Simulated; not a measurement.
# BI: one candidate structure

Aim: relax BI from this start, litharge type (P4/nmm, No. 129), and see where it ends.

Program: an electronic-structure code. Level of theory: DFT PBE, scalar-relativistic, plane waves, PAW. These are calculated values, not measurements.

## (1) Starting point

It takes space group P4/nmm (No. 129, tetragonal). The conventional cell has a = 4.323 Å, b = 4.323 Å, c = 5.462 Å, α = 90.00°, β = 90.00°, γ = 90.00°. B (site symmetry 4mm) is surrounded by 4 I at 2.51 Å. I (site symmetry -4m2) is surrounded by 4 B at 2.51 Å.

As a file:

```
B I
1.0
     4.32253    0.00000    0.00000
     0.00000    4.32253    0.00000
     0.00000    0.00000    5.46189
B I
2 2
Direct
  0.00000 0.50000 0.23510
  0.50000 0.00000 0.76490
  0.00000 0.00000 0.00000
  0.50000 0.50000 0.00000
```

## (2) Quick check of gap, pressure and forces

File input.yaml:

```yaml
crystal:
  lattice:
    - [4.3225299266, 0.0, 0.0]
    - [0.0, 4.3225299266, 0.0]
    - [0.0, 0.0, 5.4618924344]
  atoms:
    - { symbol: B, position: [0.0, 0.5, 0.2351] }
    - { symbol: B, position: [0.5, 0.0, 0.7649] }
    - { symbol: I, position: [0.0, 0.0, 0.0] }
    - { symbol: I, position: [0.5, 0.5, 0.0] }
basis:
  ecutwfc: 420
kpoints:
  mp_grid: { grid: [4, 4, 4] }
hamiltonian:
  xc: pbe
scf:
  occupations: { method: gaussian, width: 0.1 }
  lower_state_search: "off"
output:
  forces: true
  stress: true
  eigenvalues: true
```

On the command line:

```console
$ dft run input.yaml --threads 1 --pin off --max-ram 2560MiB --backend cpu --events-out ev --progress --plain --runs-dir out
```

The program printed, shortened:

```text
[...]
SCF converged after 7 iterations
Free energy (F): -15328.409656 eV
[...]
E sigma→0 (E₀):  -15328.402808 eV
Entropy (-TS):   -0.013696 eV (-3.424 meV/atom)
Fermi energy:    6.965700 eV
[...]
--- Forces (eV/Å), atoms counted from 1 ---
  atom   1  B      0.00000000     0.00000000    -0.27469339
  atom   2  B     -0.00000000     0.00000000     0.27469339
  atom   3  I      0.00000000     0.00000000    -0.00000000
  atom   4  I     -0.00000000     0.00000000     0.00000000
[...]
--- Stress (GPa, compression-positive) ---
       19.350848       0.000000      -0.000000
        0.000000      19.350848      -0.000000
       -0.000000      -0.000000      -2.153557
  P = ⅓ Tr σ = 12.1827 GPa (121.827 kbar)
--- Band table (eV; the first three rows and the last of 18) ---
  k-point 0: bands = ["-39.8150", "-39.7759", "-39.7476", "-39.7362", "-39.7114", "-39.7114", "-39.7007", "-39.6989", "-39.6989", "-39.6723", "-9.8804", "-5.4937", "-1.1721", "-0.3162", "-0.3162", "3.4072", "4.5647", "4.6967", "4.7153", "4.7153", "7.2244", "8.0445", "9.0885", "9.0885"]
[...]
```

Wall time 2.5 s (1 thread of Intel Xeon at 2.60GHz (Ice Lake), shared host); peak memory 0.41 GiB.

From the probe: pressure 12.2 GPa, largest force 0.27 eV/Å, gap on this mesh none (metal). With stress or forces this large, a rough relaxation on a coarse mesh goes ahead of the careful one.

## (3) A loose first relaxation

input.yaml: that of step 2 with these lines changed.

```diff
@@ -23 +23,6 @@
   eigenvalues: true
+relax:
+  adjacent_minimum: "off"
+  f_tol: 0.04
+  max_steps: 70
+  cell: { stress_tol: 0.4 }
```

On the command line:

```console
$ dft run input.yaml --threads 1 --pin off --max-ram 2560MiB --backend cpu --events-out ev --progress --plain --runs-dir out
```

The program printed:

```text
Warning: RAYON_NUM_THREADS=1 ignored (pool sized by the plan → 1); use --threads N
Engine: dft, x86_64-unknown-linux-gnu
Pseudopotentials: kind: paw
Pseudopotential: B, paw, valence charge 3, recommended cutoff 420 eV (normal), B.paw
Pseudopotential: I, paw, valence charge 17, recommended cutoff 420 eV (normal), I.paw
Functional definition: PBE
  parameter kappa = 0.804
  parameter beta = 0.06672455060314922
  exchange = pbe_x(kappa = kappa, mu = beta*pi^2/3)
  correlation = pbe_c(beta = beta)
Crystal: 4 atoms, lattice volume = 102.051 Å³
Basis set: ecut = 420 eV, 1995 PW (Γ), exchange–correlation on 60×60×80 points (8 copies of the dense FFT grid, shifted against one another)
Bands: 24, of which v1, the nominal top of the filled ones, is band 20 counted from 1 (19 counted from 0)
Symmetry: 16 space group operations
Space group: P4/nmm (ITA 129), of the structure as read, at distance tolerance 4.7e-5 Å
k-points: 18 of 64
Non-local potential: B, projectors of the file, l = 0: 2, l = 1: 2, l = 2: 1
Non-local potential: I, projectors of the file, l = 0: 2, l = 1: 2, l = 2: 2, l = 3: 2
PAW form: soft (Blöchl's): semilocal exchange-correlation on the pseudo side does not see the compensation charge
PAW one-centre angular grid: B, 110 points (default); XC on 64 Gauss nodes
PAW one-centre angular grid: I, 590 points (default); XC on 64 Gauss nodes
Initial density: superposition of atomic densities (neutral atoms: chi_scale 0, normalization atom), corrected by the library's trained network
Initial wavefunctions: pseudopotential atomic-orbital guess
Functional: x = pbe(κ = 0.804, μ = 0.2195149727645171), c = pbe(β = 0.06672455060314922)
SCF iter   1: F=—  HF=-15328.414130 eV  |F-HF|=—  |Δ(HF+E_count)|=         —  Δρ=4.72e-3  dr2=5.64e-2  ethr=1.77e-3  ⟨swp⟩=7.4  Hψ=2219  notcnv=0
preconditioner: auto → LDOS  [metal: Δε(μ)=0.098 eV  Ē_g=8.498 eV  σ=0.100 eV  W_gap=0.50  n_scr=20 (ndim 8)  ℏωp=16.4 eV  f_vac=0.166  D(μ)=3.21/eV (n_scr^D=28)  β→1.0]
SCF iter   2: F=—  HF=-15328.409563 eV  |F-HF|=—  |Δ(HF+E_count)|=   4.57e-3  Δρ=2.54e-3  dr2=5.21e-3  ethr=1.41e-4  ⟨swp⟩=2.9  Hψ=989  notcnv=0  defer=6
SCF iter   3: F=—  HF=-15328.409903 eV  |F-HF|=—  |Δ(HF+E_count)|=   3.39e-4  Δρ=8.28e-4  dr2=1.80e-3  ethr=1.30e-5  ⟨swp⟩=2.0  Hψ=782  notcnv=0  defer=6
SCF iter   4: F=—  HF=-15328.409691 eV  |F-HF|=—  |Δ(HF+E_count)|=   2.11e-4  Δρ=3.18e-4  dr2=2.50e-4  ethr=4.50e-6  ⟨swp⟩=1.9  Hψ=472  notcnv=0  defer=6
SCF iter   5: F=—  HF=-15328.409667 eV  |F-HF|=—  |Δ(HF+E_count)|=   2.45e-5  Δρ=7.91e-5  dr2=1.55e-5  ethr=6.26e-7  ⟨swp⟩=3.0  Hψ=802  notcnv=0  defer=6
SCF iter   6: F=—  HF=-15328.409656 eV  |F-HF|=—  |Δ(HF+E_count)|=   1.11e-5  Δρ=3.02e-5  dr2=1.62e-6  ethr=3.88e-8  ⟨swp⟩=2.3  Hψ=536  notcnv=0  defer=6
SCF iter   7: F=-15328.409656 eV  HF=-15328.409656 eV  |F-HF|=2.14e-8  |Δ(HF+E_count)|=   4.85e-7  Δρ=6.81e-6  dr2=5.22e-8  ethr=2.50e-10  ⟨swp⟩=4.9  Hψ=2192  notcnv=0
SCF 1 converged in 7 iterations: F = -15328.409656 eV  dr2 = 5.22e-8
relax step   1: F+E_penalty+E_count = -15328.40965610 eV  Δ(F+E_penalty+E_count) = +0.000e0 eV  max|allowed force component| = 2.747e-1 eV/Å  Δτ_max = 0.0000 Å  P = +12.183 GPa  Ω = 102.051 Å³  (7 SCF iters, dr2 threshold 1.00e-7 eV, accepted)
Crystal: 4 atoms, lattice volume = 111.570 Å³
Basis set: ecut = 420 eV, 2155 PW (Γ), exchange–correlation on 60×60×80 points (8 copies of the dense FFT grid, shifted against one another)
Initial density: handed on by an earlier stage of this run
Initial wavefunctions: those handed on with the density
iter 1 solved again at ethr=9.51e-4 eV; its pass at ethr=3.10e-3 eV (dr2=3.80e-1 eV) is discarded
SCF iter   1: F=—  HF=-15329.450817 eV  |F-HF|=—  |Δ(HF+E_count)|=         —  Δρ=1.08e-2  dr2=3.90e-1  ethr=9.51e-4  ⟨swp⟩=1.0  Hψ=2878  notcnv=0
preconditioner: auto → LDOS  [insulator: Δε(μ)=0.125 eV  Ē_g=8.192 eV  σ=0.100 eV  W_gap=0.62  n_scr=26 (ndim 8)  ℏωp=15.7 eV  f_vac=0.197  D(μ)=1.72/eV (n_scr^D=6)  ε∞_Penn≈4.7  β→1.0]
SCF iter   2: F=—  HF=-15329.426651 eV  |F-HF|=—  |Δ(HF+E_count)|=   2.42e-2  Δρ=9.98e-3  dr2=2.47e-1  ethr=9.51e-4  ⟨swp⟩=3.1  Hψ=694  notcnv=0  defer=1
SCF iter   3: F=—  HF=-15329.380347 eV  |F-HF|=—  |Δ(HF+E_count)|=   4.63e-2  Δρ=1.74e-3  dr2=4.59e-3  ethr=6.19e-4  ⟨swp⟩=2.1  Hψ=657  notcnv=0
SCF iter   4: F=—  HF=-15329.379461 eV  |F-HF|=—  |Δ(HF+E_count)|=   8.87e-4  Δρ=5.76e-4  dr2=4.81e-4  ethr=1.15e-5  ⟨swp⟩=2.0  Hψ=557  notcnv=0
SCF iter   5: F=—  HF=-15329.379566 eV  |F-HF|=—  |Δ(HF+E_count)|=   1.05e-4  Δρ=1.58e-4  dr2=2.13e-5  ethr=1.20e-6  ⟨swp⟩=2.0  Hψ=602  notcnv=0
SCF iter   6: F=—  HF=-15329.379564 eV  |F-HF|=—  |Δ(HF+E_count)|=   1.38e-6  Δρ=5.14e-5  dr2=4.14e-6  ethr=5.32e-8  ⟨swp⟩=2.0  Hψ=794  notcnv=0
SCF iter   7: F=—  HF=-15329.379565 eV  |F-HF|=—  |Δ(HF+E_count)|=   8.37e-7  Δρ=1.64e-5  dr2=5.52e-7  ethr=1.03e-8  ⟨swp⟩=2.7  Hψ=774  notcnv=0
SCF iter   8: F=-15329.379565 eV  HF=-15329.379565 eV  |F-HF|=2.10e-8  |Δ(HF+E_count)|=   1.61e-8  Δρ=4.79e-6  dr2=4.81e-8  ethr=1.00e-9  ⟨swp⟩=5.2  Hψ=1732  notcnv=0
SCF 2 converged in 8 iterations: F = -15329.379565 eV  dr2 = 4.81e-8
relax step   2: F+E_penalty+E_count = -15329.37956527 eV  Δ(F+E_penalty+E_count) = -9.699e-1 eV  max|allowed force component| = 5.534e-1 eV/Å  Δτ_max = 0.0494 Å  P = +5.848 GPa  Ω = 111.570 Å³  energy of the carried Pulay correction = -2.427e-3 eV  (8 SCF iters, dr2 threshold 4.00e-7 eV, accepted)
Crystal: 4 atoms, lattice volume = 120.351 Å³
Basis set: ecut = 420 eV, 2329 PW (Γ), exchange–correlation on 60×60×80 points (8 copies of the dense FFT grid, shifted against one another)
iter 1 solved again at ethr=4.59e-4 eV; its pass at ethr=3.10e-3 eV (dr2=1.83e-1 eV) is discarded
SCF iter   1: F=—  HF=-15330.097567 eV  |F-HF|=—  |Δ(HF+E_count)|=         —  Δρ=7.61e-3  dr2=1.87e-1  ethr=4.59e-4  ⟨swp⟩=1.2  Hψ=2845  notcnv=0
preconditioner: auto → Resta (q_TF=auto, 2.271 Å⁻¹)  ε∞=4.6  [insulator: Δε(μ)=0.706 eV  Ē_g=7.939 eV  σ=0.100 eV  W_gap=1.00  n_scr=26 (ndim 8)  ℏωp=15.1 eV  f_vac=0.213  D(μ)=0.00/eV (n_scr^D=0)  ε∞_Penn≈4.6]
SCF iter   2: F=—  HF=-15330.054690 eV  |F-HF|=—  |Δ(HF+E_count)|=   4.29e-2  Δρ=2.91e-3  dr2=1.96e-2  ethr=4.59e-4  ⟨swp⟩=2.0  Hψ=610  notcnv=0
SCF iter   3: F=—  HF=-15330.051100 eV  |F-HF|=—  |Δ(HF+E_count)|=   3.59e-3  Δρ=1.21e-3  dr2=2.33e-3  ethr=4.90e-5  ⟨swp⟩=1.9  Hψ=507  notcnv=0
SCF iter   4: F=—  HF=-15330.051312 eV  |F-HF|=—  |Δ(HF+E_count)|=   2.12e-4  Δρ=2.44e-4  dr2=1.17e-4  ethr=5.83e-6  ⟨swp⟩=1.9  Hψ=530  notcnv=0
SCF iter   5: F=—  HF=-15330.051397 eV  |F-HF|=—  |Δ(HF+E_count)|=   8.50e-5  Δρ=8.69e-5  dr2=1.46e-5  ethr=2.92e-7  ⟨swp⟩=2.9  Hψ=808  notcnv=0
SCF iter   6: F=—  HF=-15330.051421 eV  |F-HF|=—  |Δ(HF+E_count)|=   2.43e-5  Δρ=1.64e-5  dr2=4.78e-7  ethr=3.64e-8  ⟨swp⟩=2.0  Hψ=602  notcnv=0
SCF iter   7: F=-15330.051422 eV  HF=-15330.051422 eV  |F-HF|=6.03e-8  |Δ(HF+E_count)|=   1.10e-6  Δρ=3.64e-6  dr2=2.80e-8  ethr=1.00e-9  ⟨swp⟩=6.4  Hψ=1840  notcnv=0
SCF 3 converged in 7 iterations: F = -15330.051422 eV  dr2 = 2.80e-8
relax step   3: F+E_penalty+E_count = -15330.05142228 eV  Δ(F+E_penalty+E_count) = -6.719e-1 eV  max|allowed force component| = 5.255e-1 eV/Å  Δτ_max = 0.1058 Å  P = +3.027 GPa  Ω = 120.351 Å³  energy of the carried Pulay correction = -4.484e-3 eV  (7 SCF iters, dr2 threshold 4.00e-7 eV, accepted)
[... from here on, the SCF cycles and remarks between the steps are left out ...]
relax step   4: F+E_penalty+E_count = -15330.38978221 eV  Δ(F+E_penalty+E_count) = -3.384e-1 eV  max|allowed force component| = 2.182e-1 eV/Å  Δτ_max = 0.1537 Å  P = +0.539 GPa  Ω = 129.377 Å³  energy of the carried Pulay correction = -6.436e-3 eV  (6 SCF iters, dr2 threshold 4.00e-7 eV, accepted)
relax step   5: F+E_penalty+E_count = -15330.43194792 eV  Δ(F+E_penalty+E_count) = -4.217e-2 eV  max|allowed force component| = 8.393e-2 eV/Å  Δτ_max = 0.0722 Å  P = -0.000 GPa  Ω = 131.906 Å³  energy of the carried Pulay correction = -6.957e-3 eV  (6 SCF iters, dr2 threshold 4.00e-7 eV, accepted)
relax step   6: F+E_penalty+E_count = -15330.44017638 eV  Δ(F+E_penalty+E_count) = -8.228e-3 eV  max|allowed force component| = 2.758e-2 eV/Å  Δτ_max = 0.0143 Å  P = +0.086 GPa  Ω = 129.618 Å³  energy of the carried Pulay correction = -6.487e-3 eV  (5 SCF iters, dr2 threshold 4.00e-7 eV, accepted)
relax step   7: F+E_penalty+E_count = -15330.45144980 eV  Δ(F+E_penalty+E_count) = -1.127e-2 eV  max|allowed force component| = 4.022e-2 eV/Å  Δτ_max = 0.0100 Å  P = +0.096 GPa  Ω = 124.085 Å³  energy of the carried Pulay correction = -5.310e-3 eV  (7 SCF iters, accepted)
relax step   8: F+E_penalty+E_count = -15330.45654735 eV  Δ(F+E_penalty+E_count) = -5.098e-3 eV  max|allowed force component| = 5.300e-2 eV/Å  Δτ_max = 0.0132 Å  P = +0.009 GPa  Ω = 119.009 Å³  energy of the carried Pulay correction = -4.180e-3 eV  (5 SCF iters, dr2 threshold 1.01e-7 eV, accepted)
relax step   9: F+E_penalty+E_count = -15330.46029086 eV  Δ(F+E_penalty+E_count) = -3.744e-3 eV  max|allowed force component| = 2.496e-2 eV/Å  Δτ_max = 0.0527 Å  P = +0.049 GPa  Ω = 116.330 Å³  energy of the carried Pulay correction = -3.562e-3 eV  (6 SCF iters, dr2 threshold 1.76e-7 eV, accepted)
relax step  10: F+E_penalty+E_count = -15330.50642012 eV  Δ(F+E_penalty+E_count) = -4.613e-2 eV  max|allowed force component| = 2.539e-2 eV/Å  Δτ_max = 0.0000 Å  P = +0.660 GPa  Ω = 116.330 Å³  stress off target by 9.59e-1 GPa  SCF on the basis re-selected at this cell (its energy is not comparable with the rows above)  (6 SCF iters)
relax step  11: F+E_penalty+E_count = -15330.51660694 eV  Δ(F+E_penalty+E_count) = -1.019e-2 eV  max|allowed force component| = 2.164e-3 eV/Å  Δτ_max = 0.0325 Å  P = +0.201 GPa  Ω = 118.799 Å³  energy of the carried Pulay correction = -5.355e-4 eV  (6 SCF iters, dr2 threshold 4.00e-7 eV, accepted)
relax step  12: F+E_penalty+E_count = -15330.51717595 eV  Δ(F+E_penalty+E_count) = -5.690e-4 eV  max|allowed force component| = 8.373e-3 eV/Å  Δτ_max = 0.0371 Å  P = -0.017 GPa  Ω = 122.864 Å³  energy of the carried Pulay correction = -1.539e-3 eV  (8 SCF iters, accepted)
iter 1 solved again at ethr=5.92e-7 eV; its pass at ethr=3.10e-3 eV (dr2=2.37e-4 eV) is discarded
SCF iter   1: F=—  HF=-15330.490999 eV  |F-HF|=—  |Δ(HF+E_count)|=         —  Δρ=7.64e-4  dr2=3.43e-5  ethr=5.92e-7  ⟨swp⟩=3.0  Hψ=3201  notcnv=0
preconditioner: auto → Resta (q_TF=auto, 2.263 Å⁻¹)  ε∞=5.1  [insulator: Δε(μ)=0.754 eV  Ē_g=7.384 eV  σ=0.100 eV  W_gap=1.00  n_scr=26 (ndim 8)  ℏωp=15.0 eV  f_vac=0.159  D(μ)=0.00/eV (n_scr^D=0)  ε∞_Penn≈5.1]
SCF iter   2: F=—  HF=-15330.511077 eV  |F-HF|=—  |Δ(HF+E_count)|=   2.01e-2  Δρ=3.85e-4  dr2=4.94e-6  ethr=8.58e-8  ⟨swp⟩=2.1  Hψ=615  notcnv=0
SCF iter   3: F=—  HF=-15330.517282 eV  |F-HF|=—  |Δ(HF+E_count)|=   6.20e-3  Δρ=1.61e-4  dr2=2.06e-6  ethr=1.24e-8  ⟨swp⟩=2.1  Hψ=611  notcnv=0
SCF iter   4: F=—  HF=-15330.518533 eV  |F-HF|=—  |Δ(HF+E_count)|=   1.25e-3  Δρ=1.67e-5  dr2=2.43e-7  ethr=5.15e-9  ⟨swp⟩=2.0  Hψ=600  notcnv=0
SCF iter   5: F=—  HF=-15330.518544 eV  |F-HF|=—  |Δ(HF+E_count)|=   1.10e-5  Δρ=2.90e-6  dr2=3.47e-8  ethr=6.07e-10  ⟨swp⟩=2.0  Hψ=553  notcnv=0
SCF iter   6: F=—  HF=-15330.518544 eV  |F-HF|=—  |Δ(HF+E_count)|=   2.33e-8  Δρ=1.13e-6  dr2=5.85e-9  ethr=8.67e-11  ⟨swp⟩=2.0  Hψ=556  notcnv=0
SCF iter   7: F=-15330.518544 eV  HF=-15330.518544 eV  |F-HF|=6.00e-11  |Δ(HF+E_count)|=   3.14e-9  Δρ=1.15e-7  dr2=1.81e-11  ethr=6.40e-12  ⟨swp⟩=5.6  Hψ=1625  notcnv=0
SCF 13 converged in 7 iterations: F = -15330.518544 eV  dr2 = 1.81e-11
relax step  13: F+E_penalty+E_count = -15330.51854432 eV  Δ(F+E_penalty+E_count) = -1.368e-3 eV  max|allowed force component| = 8.586e-3 eV/Å  Δτ_max = 0.0000 Å  P = -0.026 GPa  Ω = 122.864 Å³  stress off target by 3.47e-2 GPa  SCF on the basis re-selected at this cell (its energy is not comparable with the rows above)  (7 SCF iters)
basis re-selected at this cell: Δ(F+E_penalty+E_count) = -1.368e-3 eV, ΔP = -0.010 GPa vs the last step (what re-selecting the basis moved, of the pressure what is left beyond the Pulay correction that the steps carried, after the strain that the cell walked since its last selection, with what the two solves' SCF thresholds leave and, on support functions, any second-order correction that the steps lacked; it is no measure of the basis error at this ecutwfc). This SCF's stress stands 3.47e-2 GPa from its target on what of the cell is left free (relax.cell.stress_tol is 4.00e-1 GPa) and its largest allowed force component is 8.59e-3 eV/Å (relax.f_tol is 4.00e-2 eV/Å): within both
SCF converged after 7 iterations
Free energy (F): -15330.518544 eV
Harris-Foulkes:  -15330.518544 eV  (|F-HF|=6.00e-11)
Internal energy: -15330.518544 eV  (E = F + TS)
E sigma→0 (E₀):  -15330.518544 eV
Fermi energy:    4.840629 eV
--- Per-component energies (eV) ---
  E_band       = -837.864353
  E_kinetic    = 444.261963
  E_local      = -4671.587368  (includes V_loc(G=0)·N_el)
  E_nonlocal   = -149.654887
  E_hartree    = 2347.217689
  E_xc         = -311.481028
  E_vxc        = -321.569201  (∫ρ·V_xc dr)
  E_paw        = -9786.708626  (= ΣΔE_a)
  E_vpaw       = -833.750140  (= ΣTr[D̂ρ^β])
  E_aug_tail   = -0.000011  (compensation charges beyond the density's cutoff)
  E_ewald      = -3202.566277
  E_smearing   = -0.000000  (= −TS)
  E_closure    = 0.000000  (closes the sum)
  Σ components = -15330.518544   (vs F -15330.518544, Δ=0.00e0)
--- Forces (eV/Å), atoms counted from 1 ---
  atom   1  B      0.00000000     0.00000000    -0.00858562
  atom   2  B      0.00000000    -0.00000000     0.00858562
  atom   3  I     -0.00000000     0.00000000    -0.00000000
  atom   4  I      0.00000000    -0.00000000     0.00000000
  max |Σ_I F_I| component: 1.21e-17 eV/Å
--- Stress (GPa, compression-positive) ---
       -0.022263       0.000000      -0.000000
        0.000000      -0.022263      -0.000000
       -0.000000      -0.000000      -0.034655
  P = ⅓ Tr σ = -0.0264 GPa (-0.264 kbar)
--- Band table (eV; the first three rows and the last of 18) ---
  k-point 0: bands = ["-41.0810", "-41.0731", "-41.0723", "-41.0696", "-40.9938", "-40.9938", "-40.9928", "-40.9928", "-40.9686", "-40.9657", "-9.5293", "-7.9225", "-1.0610", "-0.8890", "-0.8890", "1.0651", "1.8417", "1.8417", "2.1392", "2.9782", "5.2906", "6.6581", "8.0236", "8.0236"]
  k-point 1: bands = ["-41.0810", "-41.0731", "-41.0723", "-41.0696", "-40.9938", "-40.9938", "-40.9928", "-40.9928", "-40.9686", "-40.9657", "-9.4879", "-7.8922", "-1.2097", "-0.8307", "-0.8307", "1.0780", "1.7725", "1.8692", "1.8692", "2.6010", "5.6045", "6.4423", "7.5839", "7.5839"]
  k-point 2: bands = ["-41.0810", "-41.0731", "-41.0723", "-41.0696", "-40.9938", "-40.9938", "-40.9928", "-40.9928", "-40.9685", "-40.9656", "-9.4454", "-7.8614", "-1.3839", "-0.7699", "-0.7699", "1.1817", "1.4741", "1.8962", "1.8962", "2.2687", "5.5323", "6.3941", "7.2025", "7.2025"]
  k-point 17: bands = ["-41.0771", "-41.0771", "-41.0709", "-41.0709", "-40.9939", "-40.9939", "-40.9927", "-40.9927", "-40.9670", "-40.9670", "-8.5885", "-8.5885", "-3.0201", "-3.0201", "1.1452", "1.1452", "3.3641", "3.3641", "3.5753", "3.5753", "6.3263", "6.3263", "6.3584", "6.3584"]
--- Relaxed structure (11 steps of the walk, 11 accepted, 2 SCFs on fresh bases) ---
  F+E_penalty+E_count = -15330.51854432 eV   max|allowed force component| = 8.586e-3 eV/Å   (the final SCF, on the basis selected at the relaxed cell)
  cell:  # Å, volume = 122.8641 Å³
    - [5.172755683546293, 1.1607219266021305e-32, 1.5142257784167162e-33]
    - [1.3032374245446463e-32, 5.172755683546292, 1.1134023276759046e-34]
    - [2.363557698471535e-33, 1.406880658605357e-34, 4.591778509979948]
  atoms:
    - { symbol: B, position: [-4.483408905378806e-33, 0.49999999999999994, 0.1602175109215905] }
    - { symbol: B, position: [0.5, -1.1138904629297492e-35, 0.8397824890784094] }
    - { symbol: I, position: [4.193797527988173e-33, 1.6708356943945964e-35, 1.4292217826792785e-18] }
    - { symbol: I, position: [0.5, 0.49999999999999994, 1.4292217826792778e-18] }
```

Run time: 32 s. Hardware: 1 thread of Intel Xeon at 2.60GHz (Ice Lake), shared host; peak memory 0.45 GiB.

Relaxation path:

```csv
step,energy from step 1 (eV/cell),largest force component (eV/Å),pressure (GPa),volume (Å³)
1,0.0000,0.2747,12.18,102.05
2,-0.9699,0.5534,5.85,111.57
3,-1.6418,0.5255,3.03,120.35
4,-1.9801,0.2182,0.54,129.38
5,-2.0223,0.0839,0.00,131.91
6,-2.0305,0.0276,0.09,129.62
7,-2.0418,0.0402,0.10,124.08
8,-2.0469,0.0530,0.01,119.01
9,-2.0506,0.0250,0.05,116.33
10,-2.0968,0.0254,0.66,116.33
11,-2.1070,0.0022,0.20,118.80
12,-2.1075,0.0084,-0.02,122.86
13,-2.1089,0.0086,-0.03,122.86
```

Step 1 is the start. Steps 10, 13 each repeat the geometry before them on a plane-wave basis chosen anew, so the energy can jump there without any move.

|  | before | after | change |
| --- | --- | --- | --- |
| a (Å) | 4.323 | 5.173 | +19.7 % |
| b (Å) | 4.323 | 5.173 | +19.7 % |
| c (Å) | 5.462 | 4.592 | -15.9 % |
| volume (Å³/atom) | 25.51 | 30.72 | +20.4 % |
| shortest distance (Å) | 2.514 | 2.689 | +7.0 % |
| space group (0.01 Å) | P4/nmm | P4/nmm | same |

The end holds layers, chains or molecules that no bond joins, and this functional has no dispersion term, so the space between them comes out too large.

Forces and stress were held to the start's 16 operations: a distortion of lower symmetry was not tested.

(Continued in part 2 of 2.)
